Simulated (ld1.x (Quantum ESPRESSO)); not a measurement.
**A PAW potential for selenium, from input to tests**

Do these settings give a usable potential? It is generated, then checked for transferability, scattering, ghosts and hardness.

Method: ld1.x (Quantum ESPRESSO) 7.5, PBEsol, scalar-relativistic.

## (1) Settings

Typed settings, in words:

- element: selenium (Se, Z = 34)
- type: PAW
- frozen core: [Ne]
- valence charge: 24
- reference configuration: 3s2 3p6 3d10 4s2 4p3.75 (charge +0.25)
- partial waves: 3s (bound): rcut 0.90, rcutus 1.15 bohr; 4s (bound): rcut 0.90, rcutus 1.15 bohr; 3p (bound): rcut 0.80, rcutus 0.85 bohr; 4p (bound): rcut 0.80, rcutus 0.85 bohr; 3d (bound): rcut 0.65, rcutus 0.85 bohr; 3d channel at 0.3 Ry: rcut 0.65, rcutus 0.85 bohr; 4f channel at 0.1 Ry: rc 1.05 bohr
- local potential: the f channel
- core correction: Bessel-smoothed model core inside 0.45 bohr
- augmentation charge: BESSEL, radius 0.65 bohr

An earlier all-electron run gives the scale for the radii.

All-electron outer shells of the reference configuration (PBEsol, scalar-relativistic, ld1.x):

```tsv
shell	level (eV)	outermost node (bohr)	outermost maximum (bohr)
2s	-1608.41	0.06	0.17
2p	-1415.38	–	0.13
3s	-215.53	0.24	0.50
3p	-155.19	0.21	0.50
3d	-55.56	–	0.45
4s	-19.55	0.70	1.51
4p	-8.61	0.74	1.80
```

## (2) Generation

File Se.in:

```
 &input
   title='Se', zed=34., rel=1, dft='PBESOL', iswitch=3,
   config='[Ar] 3d10 4s2 4p3.75 4f-2',
   nld=4, rlderiv=1.25, eminld=-18.0, emaxld=5.0, deld=0.04
 /
 &inputp
   pseudotype=3, lpaw=.true., tm=.true., lloc=3,
   nlcc=.true., new_core_ps=.true., rcore=0.45,
   which_augfun='BESSEL', rmatch_augfun=0.65,
   file_pseudopw='Se.UPF', file_wfcaegen='ae.wfc', file_wfcncgen='nc.wfc', file_beta='beta', file_chi='chi', file_wfcusgen='us.wfc'
 /
7
3S  1  0   2.00   0.00  0.90  1.15  0.0
4S  2  0   2.00   0.00  0.90  1.15  0.0
3P  2  1   6.00   0.00  0.80  0.85  0.0
4P  3  1   3.75   0.00  0.80  0.85  0.0
3D  3  2  10.00   0.00  0.65  0.85  0.0
3D  3  2   0.00   0.30  0.65  0.85  0.0
4F  4  3  -2.00   0.10  1.05  1.05  0.0
 &test
   configts(1)='3s2 3p6 3d10 4s2 4p3.75'
 /
```

Command:

```
$ ld1.x < Se.in > Se.out
```

Output in Se.out (without the banner and most projector matrices):

```text
     Program LD1 v.7.5
     --------------------------- All-electron run ----------------------------

     Se
     scalar relativistic calculation

     atomic number is 34.00
     dft =PBESOL   lsd =0 sic =0 latt =0  beta=0.20 tr2=1.0E-14
     Exchange-correlation= PBESOL
                           (   1   4  10   8   0   0   0)
     mesh =1211 r(mesh) =  99.34906 a.u. xmin = -7.00 dx = 0.01250
     1 Ry =  13.60569312 eV, c = 137.03599908

     n l     nl                  e(Ry)          e(Ha)          e(eV)
     1 0     1S 1( 2.00)      -918.5714      -459.2857    -12497.8006
     2 0     2S 1( 2.00)      -118.2156       -59.1078     -1608.4058
     2 1     2P 1( 6.00)      -104.0287       -52.0143     -1415.3820
     3 0     3S 1( 2.00)       -15.8412        -7.9206      -215.5299
     3 1     3P 1( 6.00)       -11.4066        -5.7033      -155.1946
     3 2     3D 1(10.00)        -4.0833        -2.0416       -55.5560
     4 0     4S 1( 2.00)        -1.4370        -0.7185       -19.5507
     4 1     4P 1( 3.75)        -0.6326        -0.3163        -8.6066

     final scf error:  2.1E-15 reached in  35 iterations

     Etot =   -4856.467667 Ry,   -2428.233833 Ha,  -66075.608738 eV

     Ekin =    4955.230263 Ry,    2477.615131 Ha,   67419.342311 eV
     Encl =  -11705.832022 Ry,   -5852.916011 Ha, -159265.958243 eV
     Eh   =    2066.229540 Ry,    1033.114770 Ha,   28112.485049 eV
     Exc  =    -172.095448 Ry,     -86.047724 Ha,   -2341.477855 eV

     normalization and overlap integrals

     s(1S/1S) =  1.000000  <r> =   0.0441  <r2> =    0.0026  r(max) =   0.0287
     s(2S/2S) =  1.000000  <r> =   0.1961  <r2> =    0.0453  r(max) =   0.1651
     s(2P/2P) =  1.000000  <r> =   0.1712  <r2> =    0.0359  r(max) =   0.1318
     s(3S/3S) =  1.000000  <r> =   0.5745  <r2> =    0.3801  r(max) =   0.5021
     s(3P/3P) =  1.000000  <r> =   0.5899  <r2> =    0.4084  r(max) =   0.5021
     s(3D/3D) =  1.000000  <r> =   0.6307  <r2> =    0.4979  r(max) =   0.4544
     s(4S/4S) =  1.000000  <r> =   1.7826  <r2> =    3.6487  r(max) =   1.5085
     s(4P/4P) =  1.000000  <r> =   2.2448  <r2> =    5.9198  r(max) =   1.7970

     ------------------------ End of All-electron run ------------------------

     --------------------- Generating PAW atomic setup --------------------

      Generating local pot.: lloc=3, matching radius rcloc =   1.0500

      Computing core charge for nlcc:

       r > 0.45 : true rho core
      Core charge pseudized with two Bessel functions
      Integrated core pseudo-charge :   1.97
      Wfc-us  3S rcutus= 1.160  Estimated cut-off energy=    42.38 Ry
      Wfc-us  4S rcutus= 1.160  Estimated cut-off energy=    87.77 Ry
      Wfc-us  3P rcutus= 0.860  Estimated cut-off energy=   112.19 Ry
      Wfc-us  4P rcutus= 0.860  Estimated cut-off energy=   201.84 Ry
      Wfc-us  3D rcutus= 0.860  Estimated cut-off energy=   157.85 Ry
      Wfc-us  3D rcutus= 0.860  Estimated cut-off energy=   220.20 Ry

     Required augmentation: BESSEL   radius:    0.650000
     Suggested rho cutoff for augmentation: 232.93 Ry

     Estimated PAW energy = -852.849824 Ryd

     The PAW screened D coefficients
     4.31161    13.31670     0.00000     0.00000     0.00000     0.00000
    13.31670    11.22728     0.00000     0.00000     0.00000     0.00000
     0.00000     0.00000    -0.49379     0.62191     0.00000     0.00000
     0.00000     0.00000     0.62191    -0.01212     0.00000     0.00000
     0.00000     0.00000     0.00000     0.00000    -4.70785    -2.74219
     0.00000     0.00000     0.00000     0.00000    -2.74219    -1.67809

     The PAW descreened D coefficients (US)
    13.12001    -3.26071     0.00000     0.00000     0.00000     0.00000
    -3.26071    -7.70903     0.00000     0.00000     0.00000     0.00000
     0.00000     0.00000     3.02525    -1.04706     0.00000     0.00000
     0.00000     0.00000    -1.04706    -1.27351     0.00000     0.00000
     0.00000     0.00000     0.00000     0.00000    10.02719     6.44355
     0.00000     0.00000     0.00000     0.00000     6.44355     4.09939

     ------------------- End of pseudopotential generation -------------------

     [... the all-electron block is printed once more ...]


     Computing logarithmic derivative in   1.24285
     Computing logarithmic derivative in   1.24285
     Computing the partial wave expansion
     R is outside the sphere for l=    0 j= 0.00
     R is outside the sphere for l=    0 j= 0.00
     R is outside the sphere for l=    1 j= 0.00
     R is outside the sphere for l=    1 j= 0.00
     R is outside the sphere for l=    2 j= 0.00
     R is outside the sphere for l=    2 j= 0.00
       no projector for channel:   3

     ---------------------- Testing the pseudopotential ----------------------

     Se
     scalar relativistic calculation

     atomic number is 34.00   valence charge is 24.00
     dft = SLA  PW   PSX  PSC   lsd =0 sic =0 latt =0  beta=0.20 tr2=1.0E-14
     mesh =1211 r(mesh) =  99.34906 xmin = -7.00 dx = 0.01250

     n l     nl             e AE (Ry)        e PS (Ry)    De AE-PS (Ry)
     1 0     3S   1( 2.00)      -15.84116      -15.84069       -0.00047
     2 1     3P   1( 6.00)      -11.40659      -11.40614       -0.00045
     3 2     3D   1(10.00)       -4.08329       -4.08286       -0.00043
     2 0     4S   1( 2.00)       -1.43695       -1.43694       -0.00001
     3 1     4P   1( 3.75)       -0.63257       -0.63252       -0.00005

     eps = 9.4E-16  iter =  8

     Etot =   -4856.467667 Ry,   -2428.233833 Ha,  -66075.608738 eV
     Etotps =  -852.849599 Ry,    -426.424799 Ha,  -11603.609922 eV

     Ekin =     815.746507 Ry,     407.873253 Ha,   11098.796635 eV
     Encl =   -2113.214584 Ry,   -1056.607292 Ha,  -28751.749138 eV
     Ehrt =     616.715105 Ry,     308.357552 Ha,    8390.836457 eV
     Ecxc =    -172.096626 Ry,     -86.048313 Ha,   -2341.493875 eV
     (Ecc =      -6.899855 Ry,      -3.449928 Ha,     -93.877314 eV)

     ---------------------- End of pseudopotential test ----------------------
```

It took 1.7 s on 1 thread of Neoverse-V2, shared host. This counts the later configuration tests of the new file too.

Partial waves on a coarse radial grid (AE all-electron, PS pseudo):

| r (bohr) | 3s AE | 3s PS |
| --- | --- | --- |
| 0.057 | -0.0027 | 0.2231 |
| 0.115 | -0.7538 | 0.4416 |
| 0.172 | -0.6572 | 0.6400 |
| 0.230 | -0.1012 | 0.8182 |
| 0.288 | 0.5165 | 0.9666 |
| 0.345 | 0.9970 | 1.0793 |
| 0.402 | 1.3033 | 1.1567 |
| 0.460 | 1.4525 | 1.1988 |
| 0.518 | 1.4770 | 1.2052 |
| 0.575 | 1.4196 | 1.1796 |
| 0.632 | 1.3136 | 1.1268 |
| 0.690 | 1.1804 | 1.0506 |
| 0.747 | 1.0412 | 0.9595 |
| 0.805 | 0.9018 | 0.8568 |
| 0.862 | 0.7734 | 0.7520 |
| 0.920 | 0.6550 | 0.6470 |
| 0.977 | 0.5518 | 0.5498 |
| 1.035 | 0.4603 | 0.4602 |
| 1.092 | 0.3832 | 0.3832 |
| 1.150 | 0.3165 | 0.3165 |
| 1.208 | 0.2603 | 0.2603 |
| 1.265 | 0.2141 | 0.2141 |
| 1.322 | 0.1757 | 0.1757 |
| 1.380 | 0.1433 | 0.1433 |
| 1.438 | 0.1166 | 0.1166 |
| 1.495 | 0.0950 | 0.0950 |

(Continued in part 2 of 2.)
